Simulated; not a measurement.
# SnBr3: what a guessed cell relaxes into, part 2 of 2

The task: take a trial cell of SnBr3 to zero force and stress.

DFT PBE, scalar-relativistic, plane waves, PAW.

## Step 4: Final relaxation

The end of the coarse run is made exact in the group found at a tolerance of 0.06 Å and reduced to its primitive cell.

Contents of input.yaml:

```yaml
crystal:
  lattice:
    - [0.0, 3.8116118336, 3.8116118336]
    - [3.8116118336, 0.0, 3.8116118336]
    - [3.8116118336, 3.8116118336, 0.0]
  atoms:
    - { symbol: Sn, position: [0.5, 0.5, 0.5] }
    - { symbol: Br, position: [0.25, 0.25, 0.25] }
    - { symbol: Br, position: [0.75, 0.75, 0.75] }
    - { symbol: Br, position: [0.0, 0.0, 0.0] }
basis:
  ecutwfc: 420
kpoints:
  mp_grid: { grid: [10, 10, 10] }
hamiltonian:
  xc: pbe
scf:
  occupations: { method: gaussian, width: 0.1 }
output:
  forces: true
  stress: true
  eigenvalues: true
  write_density: true
  write_potential: true
  elf: true
  volumetric_format: npy
relax:
  adjacent_minimum: "off"
  f_tol: 0.01
  max_steps: 80
  cell: { stress_tol: 0.05 }
```

Launch:

```console
$ dft run input.yaml --threads 1 --pin off --max-ram 2560MiB --backend cpu --events-out ev --progress --plain --runs-dir out
```

Standard output:

```text
Warning: RAYON_NUM_THREADS=1 ignored (pool sized by the plan → 1); use --threads N
Engine: dft, aarch64-unknown-linux-gnu
Pseudopotentials: kind: paw
Pseudopotential: Sn, paw, valence charge 14, recommended cutoff 420 eV (normal), Sn.paw
Pseudopotential: Br, paw, valence charge 7, recommended cutoff 420 eV (normal), Br.paw
Functional definition: PBE
  parameter kappa = 0.804
  parameter beta = 0.06672455060314922
  exchange = pbe_x(kappa = kappa, mu = beta*pi^2/3)
  correlation = pbe_c(beta = beta)
Crystal: 4 atoms, lattice volume = 110.753 Å³
Basis set: ecut = 420 eV, 2109 PW (Γ), exchange–correlation on 80×80×80 points (8 copies of the dense FFT grid, shifted against one another)
Bands: 22, of which v1, the nominal top of the filled ones, is band 18 counted from 1 (17 counted from 0)
Symmetry: 48 space group operations
Space group: Fm-3m (ITA 225), of the structure as read, at distance tolerance 4.8e-5 Å
k-points: 47 of 1000
Non-local potential: Sn, projectors of the file, l = 0: 2, l = 1: 2, l = 2: 2, l = 3: 2
Non-local potential: Br, projectors of the file, l = 0: 2, l = 1: 2, l = 2: 2
PAW form: soft (Blöchl's): semilocal exchange-correlation on the pseudo side does not see the compensation charge
PAW one-centre angular grid: Sn, 590 points (default); XC on 64 Gauss nodes
PAW one-centre angular grid: Br, 110 points (default); XC on 64 Gauss nodes
Initial density: superposition of atomic densities (neutral atoms: chi_scale 0, normalization atom), corrected by the library's trained network
Initial wavefunctions: pseudopotential atomic-orbital guess
Functional: x = pbe(κ = 0.804, μ = 0.2195149727645171), c = pbe(β = 0.06672455060314922)
SCF iter   1: F=—  HF=-14374.502045 eV  |F-HF|=—  |Δ(HF+E_count)|=         —  Δρ=2.12e-3  dr2=1.29e-2  ethr=1.77e-3  ⟨swp⟩=8.3  Hψ=5584  notcnv=0
preconditioner: auto → Kerker (q_TF=auto, 2.252 Å⁻¹)  [metal: Δε(μ)=0.010 eV  Ē_g=8.854 eV  σ=0.100 eV  W_gap=0.05  n_scr=14 (ndim 8)  ℏωp=17.6 eV  f_vac=0.000  D(μ)=7.52/eV (n_scr^D=64)]
SCF iter   2: F=—  HF=-14374.497881 eV  |F-HF|=—  |Δ(HF+E_count)|=   4.16e-3  Δρ=1.27e-3  dr2=5.25e-3  ethr=3.67e-5  ⟨swp⟩=2.0  Hψ=1822  notcnv=0
SCF iter   3: F=—  HF=-14374.496773 eV  |F-HF|=—  |Δ(HF+E_count)|=   1.11e-3  Δρ=3.19e-4  dr2=2.75e-4  ethr=1.50e-5  ⟨swp⟩=2.0  Hψ=1175  notcnv=0
SCF iter   4: F=—  HF=-14374.496709 eV  |F-HF|=—  |Δ(HF+E_count)|=   6.46e-5  Δρ=1.20e-4  dr2=2.21e-5  ethr=7.86e-7  ⟨swp⟩=2.1  Hψ=1742  notcnv=0
SCF iter   5: F=—  HF=-14374.496705 eV  |F-HF|=—  |Δ(HF+E_count)|=   3.71e-6  Δρ=2.63e-5  dr2=1.68e-6  ethr=6.31e-8  ⟨swp⟩=2.0  Hψ=1572  notcnv=0
SCF iter   6: F=-14374.496705 eV  HF=-14374.496705 eV  |F-HF|=1.75e-8  |Δ(HF+E_count)|=   1.39e-9  Δρ=8.37e-6  dr2=8.80e-8  ethr=2.86e-10  ⟨swp⟩=10.3  Hψ=9149  notcnv=0
SCF 1 converged in 6 iterations: F = -14374.496705 eV  dr2 = 8.80e-8
relax step   1: F+E_penalty+E_count = -14374.49670506 eV  Δ(F+E_penalty+E_count) = +0.000e0 eV  max|allowed force component| = 3.469e-17 eV/Å  Δτ_max = 0.0000 Å  P = -0.203 GPa  Ω = 110.753 Å³  (6 SCF iters, dr2 threshold 1.00e-7 eV, accepted)
Crystal: 4 atoms, lattice volume = 110.184 Å³
Initial density: handed on by an earlier stage of this run
Initial wavefunctions: those handed on with the density
iter 1 solved again at ethr=5.90e-7 eV; its pass at ethr=3.10e-3 eV (dr2=2.07e-4 eV) is discarded
SCF iter   1: F=—  HF=-14374.497245 eV  |F-HF|=—  |Δ(HF+E_count)|=         —  Δρ=1.94e-4  dr2=1.35e-4  ethr=5.90e-7  ⟨swp⟩=2.3  Hψ=6299  notcnv=0
preconditioner: auto → Kerker (q_TF=auto, 2.254 Å⁻¹)  [metal: Δε(μ)=0.024 eV  Ē_g=8.900 eV  σ=0.100 eV  W_gap=0.13  n_scr=14 (ndim 8)  ℏωp=17.7 eV  f_vac=0.000  D(μ)=7.26/eV (n_scr^D=64)]
SCF iter   2: F=—  HF=-14374.497224 eV  |F-HF|=—  |Δ(HF+E_count)|=   2.13e-5  Δρ=1.31e-4  dr2=6.37e-5  ethr=3.85e-7  ⟨swp⟩=1.0  Hψ=1034  notcnv=0
SCF iter   3: F=—  HF=-14374.497199 eV  |F-HF|=—  |Δ(HF+E_count)|=   2.49e-5  Δρ=2.70e-5  dr2=1.99e-6  ethr=1.82e-7  ⟨swp⟩=2.3  Hψ=1386  notcnv=0
iter 4 did not close the SCF: its close was put off for the readings that it lacked (scf_convergence_deferred on its scf_iter line)
SCF iter   4: F=-14374.497198 eV  HF=-14374.497198 eV  |F-HF|=6.66e-10  |Δ(HF+E_count)|=   5.90e-7  Δρ=8.11e-6  dr2=8.79e-8  ethr=5.70e-9  ⟨swp⟩=2.7  Hψ=1961  notcnv=0
iter 5 did not close the SCF: its close was put off for the readings that it lacked (scf_convergence_deferred on its scf_iter line)
SCF iter   5: F=-14374.497198 eV  HF=-14374.497198 eV  |F-HF|=2.06e-9  |Δ(HF+E_count)|=   1.61e-8  Δρ=1.69e-6  dr2=2.90e-9  ethr=2.51e-10  ⟨swp⟩=2.4  Hψ=1871  notcnv=0
SCF iter   6: F=-14374.497198 eV  HF=-14374.497198 eV  |F-HF|=7.82e-11  |Δ(HF+E_count)|=   2.85e-9  Δρ=2.85e-7  dr2=6.32e-11  ethr=8.29e-12  ⟨swp⟩=6.1  Hψ=6431  notcnv=0
SCF 2 converged in 6 iterations: F = -14374.497198 eV  dr2 = 6.32e-11
relax step   2: F+E_penalty+E_count = -14374.49719810 eV  Δ(F+E_penalty+E_count) = -4.930e-4 eV  max|allowed force component| = 2.822e-16 eV/Å  Δτ_max = 0.0000 Å  P = -0.040 GPa  Ω = 110.184 Å³  energy of the carried Pulay correction = +5.966e-5 eV  (6 SCF iters, dr2 threshold 1.03e-7 eV, accepted)
Basis set: ecut = 420 eV, 2109 PW (Γ), exchange–correlation on 72×72×72 points (8 copies of the dense FFT grid, shifted against one another)
Initial wavefunctions: pseudopotential atomic-orbital guess (no wavefunctions were taken with the density)
iter 1 solved again at ethr=1.66e-7 eV; its pass at ethr=3.10e-3 eV (dr2=5.82e-5 eV) is discarded
SCF iter   1: F=—  HF=-14374.497121 eV  |F-HF|=—  |Δ(HF+E_count)|=         —  Δρ=3.70e-6  dr2=2.27e-9  ethr=1.66e-7  ⟨swp⟩=4.5  Hψ=9443  notcnv=0
eigensolver tolerance schedule: the retry pair's looser diagonalisation over-reported the residual by 25575.23 of it (diagonalisation noise at an unbounded share of the residual, at the tolerance the schedule requests for it); recorded, not acted on — ethr = c·dr2/N_el stays at c = 1.0e-1
preconditioner: auto → Kerker (q_TF=auto, 2.254 Å⁻¹)  [metal: Δε(μ)=0.024 eV  Ē_g=8.905 eV  σ=0.100 eV  W_gap=0.13  n_scr=14 (ndim 8)  ℏωp=17.7 eV  f_vac=0.000  D(μ)=7.26/eV (n_scr^D=64)]
SCF iter   2: F=—  HF=-14374.497136 eV  |F-HF|=—  |Δ(HF+E_count)|=   1.55e-5  Δρ=1.84e-6  dr2=7.10e-10  ethr=6.50e-12  ⟨swp⟩=3.9  Hψ=2738  notcnv=0
SCF iter   3: F=—  HF=-14374.497136 eV  |F-HF|=—  |Δ(HF+E_count)|=   2.09e-9  Δρ=4.32e-7  dr2=7.50e-11  ethr=2.03e-12  ⟨swp⟩=2.0  Hψ=1869  notcnv=0
iter 4 did not close the SCF: its close was put off for the readings that it lacked (scf_convergence_deferred on its scf_iter line)
SCF iter   4: F=-14374.497136 eV  HF=-14374.497136 eV  |F-HF|=3.64e-12  |Δ(HF+E_count)|=  6.73e-11  Δρ=1.50e-7  dr2=1.25e-11  ethr=1.00e-12  ⟨swp⟩=1.0  Hψ=1034  notcnv=0
iter 5 did not close the SCF: its close was put off for the readings that it lacked (scf_convergence_deferred on its scf_iter line)
SCF iter   5: F=-14374.497136 eV  HF=-14374.497136 eV  |F-HF|=9.09e-12  |Δ(HF+E_count)|=  1.27e-11  Δρ=2.60e-8  dr2=7.31e-13  ethr=1.00e-12  ⟨swp⟩=1.0  Hψ=1034  notcnv=0
iter 6 did not close the SCF: its close was put off for the readings that it lacked (scf_convergence_deferred on its scf_iter line)
SCF iter   6: F=-14374.497136 eV  HF=-14374.497136 eV  |F-HF|=3.64e-12  |Δ(HF+E_count)|=  5.46e-12  Δρ=2.62e-9  dr2=5.59e-15  ethr=1.00e-12  ⟨swp⟩=1.0  Hψ=1034  notcnv=0
iter 7 did not close the SCF: its close was put off for the readings that it lacked (scf_convergence_deferred on its scf_iter line)
SCF iter   7: F=-14374.497136 eV  HF=-14374.497136 eV  |F-HF|=1.82e-12  |Δ(HF+E_count)|=    0.00e0  Δρ=7.34e-10  dr2=5.41e-16  ethr=1.00e-12  ⟨swp⟩=1.0  Hψ=1034  notcnv=0
SCF iter   8: F=-14374.497136 eV  HF=-14374.497136 eV  |F-HF|=5.46e-12  |Δ(HF+E_count)|=  7.28e-12  Δρ=3.33e-10  dr2=1.09e-16  ethr=1.00e-12  ⟨swp⟩=3.2  Hψ=3287  notcnv=0
SCF 3 converged in 8 iterations: F = -14374.497136 eV  dr2 = 1.09e-16
relax step   3: F+E_penalty+E_count = -14374.49713611 eV  Δ(F+E_penalty+E_count) = +6.199e-5 eV  max|allowed force component| = 2.544e-16 eV/Å  Δτ_max = 0.0000 Å  P = -0.040 GPa  Ω = 110.184 Å³  stress off target by 3.96e-2 GPa  SCF on the basis re-selected at this cell (its energy is not comparable with the rows above)  (8 SCF iters)
basis re-selected at this cell: Δ(F+E_penalty+E_count) = +6.199e-5 eV, ΔP = +0.000 GPa vs the last step (what re-selecting the basis moved, of the pressure what is left beyond the Pulay correction that the steps carried, after the strain that the cell walked since its last selection, with what the two solves' SCF thresholds leave and, on support functions, any second-order correction that the steps lacked; it is no measure of the basis error at this ecutwfc). The dense FFT grid was sized anew with the basis: this SCF ran on 36×36×36 points, the steps before it on 40×40×40, so part of this shift can come from that change (see relax.cell in the input reference). This SCF's stress stands 3.96e-2 GPa from its target on what of the cell is left free (relax.cell.stress_tol is 5.00e-2 GPa) and its largest allowed force component is 2.54e-16 eV/Å (relax.f_tol is 1.00e-2 eV/Å): within both
SCF converged after 8 iterations
Free energy (F): -14374.497136 eV
Harris-Foulkes:  -14374.497136 eV  (|F-HF|=5.46e-12)
Internal energy: -14374.460851 eV  (E = F + TS)
E sigma→0 (E₀):  -14374.478993 eV
Entropy (-TS):   -0.036286 eV (-9.071 meV/atom)
Fermi energy:    5.311466 eV
--- Per-component energies (eV) ---
  E_band       = -154.334532
  E_kinetic    = 580.120871
  E_local      = -1573.295069  (includes V_loc(G=0)·N_el)
  E_nonlocal   = 177.497939
  E_hartree    = 723.293608
  E_xc         = -1173.067861
  E_vxc        = -402.484522  (∫ρ·V_xc dr)
  E_paw        = -10871.969192  (= ΣΔE_a)
  E_vpaw       = -382.760968  (= ΣTr[D̂ρ^β])
  E_aug_tail   = -0.000001  (compensation charges beyond the density's cutoff)
  E_ewald      = -2237.041147
  E_smearing   = -0.036286  (= −TS)
  E_closure    = 0.000000  (closes the sum)
  Σ components = -14374.497136   (vs F -14374.497136, Δ=0.00e0)
--- Forces (eV/Å), atoms counted from 1 ---
  atom   1  Sn     0.00000000    -0.00000000     0.00000000
  atom   2  Br     0.00000000     0.00000000     0.00000000
  atom   3  Br    -0.00000000    -0.00000000    -0.00000000
  atom   4  Br    -0.00000000    -0.00000000    -0.00000000
  max |Σ_I F_I| component: 5.55e-17 eV/Å
--- Stress (GPa, compression-positive) ---
       -0.039617      -0.000000      -0.000000
        0.000000      -0.039617      -0.000000
        0.000000      -0.000000      -0.039617
  P = ⅓ Tr σ = -0.0396 GPa (-0.396 kbar)
--- Band table (eV; the first three rows and the last of 47) ---
  k-point 0: bands = ["-16.0922", "-16.0922", "-16.0901", "-16.0901", "-16.0901", "-9.4465", "-8.2748", "-7.5993", "0.0935", "2.6921", "2.6921", "2.6921", "2.9479", "2.9479", "2.9479", "4.0920", "4.0920", "4.0920", "8.6251", "8.6251", "8.6251", "11.2922"]
  k-point 1: bands = ["-16.0922", "-16.0922", "-16.0902", "-16.0900", "-16.0900", "-9.4120", "-8.2890", "-7.6262", "-0.0090", "2.3815", "2.5788", "2.5788", "2.9968", "2.9968", "3.2507", "4.1745", "4.1745", "4.4535", "8.3663", "8.5819", "8.5819", "11.5104"]
  k-point 2: bands = ["-16.0922", "-16.0922", "-16.0905", "-16.0899", "-16.0899", "-9.3122", "-8.3326", "-7.7000", "-0.2794", "2.1685", "2.4162", "2.4162", "2.9763", "2.9763", "3.7750", "4.4187", "4.4187", "4.9594", "7.9663", "8.4754", "8.4754", "12.1129"]
  k-point 46: bands = ["-16.0926", "-16.0920", "-16.0913", "-16.0902", "-16.0889", "-8.6313", "-8.5511", "-8.2152", "-1.2728", "1.7094", "1.9049", "2.3573", "2.9732", "4.2763", "4.3549", "4.9368", "5.1279", "5.6457", "8.2608", "8.5641", "8.7774", "13.4105"]
--- Relaxed structure (2 steps of the walk, 2 accepted, 1 SCFs on fresh bases) ---
  F+E_penalty+E_count = -14374.49713611 eV   max|allowed force component| = 2.544e-16 eV/Å   (the final SCF, on the basis selected at the relaxed cell)
  cell:  # Å, volume = 110.1835 Å³
    - [4.378835340769647e-36, 3.805066115104792, 3.805066115104792]
    - [3.805066115104792, 1.0748050381889137e-35, 3.805066115104792]
    - [3.805066115104792, 3.805066115104792, 1.2738430082238976e-35]
  atoms:
    - { symbol: Sn, position: [0.5, 0.5, 0.5] }
    - { symbol: Br, position: [0.25, 0.25, 0.25] }
    - { symbol: Br, position: [0.7499999999999999, 0.7499999999999999, 0.7499999999999999] }
    - { symbol: Br, position: [-5.671237888960182e-35, 6.539687310471486e-35, 8.302902802630802e-35] }
```

Run time: 41 s. Hardware: 1 thread of Arm Neoverse N1, shared host; peak memory 0.42 GiB.

Relaxation path:

| step | energy from step 1 (eV/cell) | largest force component (eV/Å) | pressure (GPa) | volume (Å³) |
| --- | --- | --- | --- | --- |
| 1 | 0.0000 | 0.0000 | -0.20 | 110.75 |
| 2 | -0.0005 | 0.0000 | -0.04 | 110.18 |
| 3 | -0.0004 | 0.0000 | -0.04 | 110.18 |

Step 1 is the start. Step 3 repeats the geometry before it on a plane-wave basis chosen anew for that cell, so its energy need not be comparable with the rows above.

Lengths and angles in the start's conventional setting:

|  | before | after | change |
| --- | --- | --- | --- |
| a (Å) | 7.623 | 7.610 | -0.2 % |
| b (Å) | 7.623 | 7.610 | -0.2 % |
| c (Å) | 7.623 | 7.610 | -0.2 % |
| volume (Å³/atom) | 27.69 | 27.55 | -0.5 % |
| shortest distance (Å) | 3.301 | 3.295 | -0.2 % |
| space group (0.01 Å) | Fm-3m | Fm-3m | same |

The run keeps the 48 symmetry operations of the start, so it could not have lowered the symmetry.

Axes a, b and c in the maps are those of this run's conventional cell (a, b, c = 7.610, 7.610, 7.610 Å).

Density in a lattice plane of the grid's cell (edges 7.61 and 7.61 Å, at 0.000 of the third edge), which holds Sn and Br.

Ten even steps from ' ' (0.04 e/Å³) to '@' (14.92 e/Å³):
```
                    ..--++--..                  
                        ..                      
                                                
                                                
                                                
                                                
                                                
..                                              
++--..                                      ..--
@@**..                                      ..**
++--..                                      ..--
..                                              
                                                
                                                
                                                
                                                
                                                
                        ..                      
                    ..--++--..                  
                    ..**@@**..                  
```
Columns run along the first of these edges and rows up along the second, over one cell in 24 and 20 even steps from the bottom left corner. Atoms in the plane (fractional): Sn at (0.00, 0.50), Sn at (0.50, 1.00), Br at (0.00, 0.00), Br at (0.50, 0.50).

ELF in the same plane.

Ten even steps from '0' (0.01) to '9' (0.86):
```
149972013330003331027994
999840002343334320004899
987310000233333200001378
431000000011111000000013
000000000000000000000000
111000000013431000000011
333200001378987310000233
334320004899999840002343
003331027994149972013330
002431028980008982013420
003331027994149972013330
334320004899999840002343
333200001378987310000233
111000000013431000000011
000000000000000000000000
431000000011111000000013
987310000233333200001378
999840002343334320004899
149972013330003331027994
008982013420002431028980
```
Columns run along the first of these edges and rows up along the second, over one cell in 24 and 20 even steps from the bottom left corner. Atoms in the plane (fractional): Sn at (0.00, 0.50), Sn at (0.50, 1.00), Br at (0.00, 0.00), Br at (0.50, 0.50).

Both are smooth fields of the valence electrons: close to the nuclei they are not physical.

Maxima of ELF outside the ion cores: 0.89 in the shell around Br, 0.9 Å from Br.

## Step 5: Changing settings: mp_grid.grid [12, 12, 12]

Contents of input.yaml:

```yaml
crystal:
  lattice:
    - [0.0, 3.8050661151, 3.8050661151]
    - [3.8050661151, 0.0, 3.8050661151]
    - [3.8050661151, 3.8050661151, 0.0]
  atoms:
    - { symbol: Sn, position: [0.5, 0.5, 0.5] }
    - { symbol: Br, position: [0.25, 0.25, 0.25] }
    - { symbol: Br, position: [0.75, 0.75, 0.75] }
    - { symbol: Br, position: [0.0, 0.0, 0.0] }
basis:
  ecutwfc: 420
kpoints:
  mp_grid: { grid: [12, 12, 12] }
hamiltonian:
  xc: pbe
scf:
  occupations: { method: gaussian, width: 0.1 }
output:
  forces: true
  eigenvalues: true
  stress: true
```

Launch:

```console
$ dft run input.yaml --threads 1 --pin off --max-ram 2560MiB --backend cpu --events-out ev --progress --plain --runs-dir out
```

Standard output, shortened:

```text
Warning: RAYON_NUM_THREADS=1 ignored (pool sized by the plan → 1); use --threads N
[...]
[... 4 set-up lines as earlier in the session ...]
[...]
Crystal: 4 atoms, lattice volume = 110.184 Å³
Basis set: ecut = 420 eV, 2109 PW (Γ), exchange–correlation on 72×72×72 points (8 copies of the dense FFT grid, shifted against one another)
Bands: 22, of which v1, the nominal top of the filled ones, is band 18 counted from 1 (17 counted from 0)
[... 2 set-up lines as earlier in the session ...]
k-points: 72 of 1728
[...]
SCF iter   1: F=—  HF=-14374.502233 eV  |F-HF|=—  |Δ(HF+E_count)|=         —  Δρ=2.09e-3  dr2=1.23e-2  ethr=1.77e-3  ⟨swp⟩=7.8  Hψ=8459  notcnv=0
[...]
SCF iter   6: F=-14374.497052 eV  HF=-14374.497052 eV  |F-HF|=8.27e-9  |Δ(HF+E_count)|=   1.33e-7  Δρ=7.93e-6  dr2=7.28e-8  ethr=2.86e-10  ⟨swp⟩=5.8  Hψ=9407  notcnv=0
[...]
SCF converged after 6 iterations
Free energy (F): -14374.497052 eV
[...]
E sigma→0 (E₀):  -14374.478871 eV
Entropy (-TS):   -0.036362 eV (-9.091 meV/atom)
Fermi energy:    5.312809 eV
[...]
--- Forces (eV/Å), atoms counted from 1 ---
  atom   1  Sn     0.00000000    -0.00000000    -0.00000000
  atom   2  Br    -0.00000000    -0.00000000     0.00000000
  atom   3  Br     0.00000000    -0.00000000    -0.00000000
  atom   4  Br    -0.00000000     0.00000000     0.00000000
[...]
--- Stress (GPa, compression-positive) ---
       -0.042500       0.000000      -0.000000
       -0.000000      -0.042500      -0.000000
       -0.000000      -0.000000      -0.042500
  P = ⅓ Tr σ = -0.0425 GPa (-0.425 kbar)
--- Band table (eV; the first three rows and the last of 72) ---
[... band rows left out ...]
[...]
```

It took 16 s on 1 thread of Arm Neoverse N1, shared host; peak memory 0.42 GiB.

| run | ending | energy change | pressure (GPa) | gap (eV) | force (eV/Å) | cycles | time |
| --- | --- | --- | --- | --- | --- | --- | --- |
| step 4 | converged | 0 | 0.0 | 0.00 | 0.00 | - | 41 s |
| variant | converged | 0.0 meV/atom | 0.0 | 0.00 | 0.00 | 6 | 16 s |

Changing the k-point mesh leaves the energy as it was (0.0 meV/atom).

## Step 6: Outcome

The summary covers parts 1 to 2. Changes of volume or cell count from the first structure of part 1.

| quantity | value |
| --- | --- |
| symmetry at the end (tolerance 0.05 Å) | space group Fm-3m (No. 225) |
| conventional cell | a = 7.610 Å, b = 7.610 Å, c = 7.610 Å, α = 90.00°, β = 90.00°, γ = 90.00° |
| volume | 27.55 Å³/atom |
| energy over the elements, grey Sn | -0.18 eV/atom |
| gap on the mesh | none (metal) |

In words: The space group Fm-3m (No. 225) is kept, and the volume per atom shrinks by 31.8 % from the first guess. It lies below the elements, which doesn't yet make it stable: competing phases were not computed in this session. No finished test with a distortion of lower symmetry is shown, so the end may be a saddle point. Spin polarisation is off in the runs that give these values; a magnetic solution could lie lower.
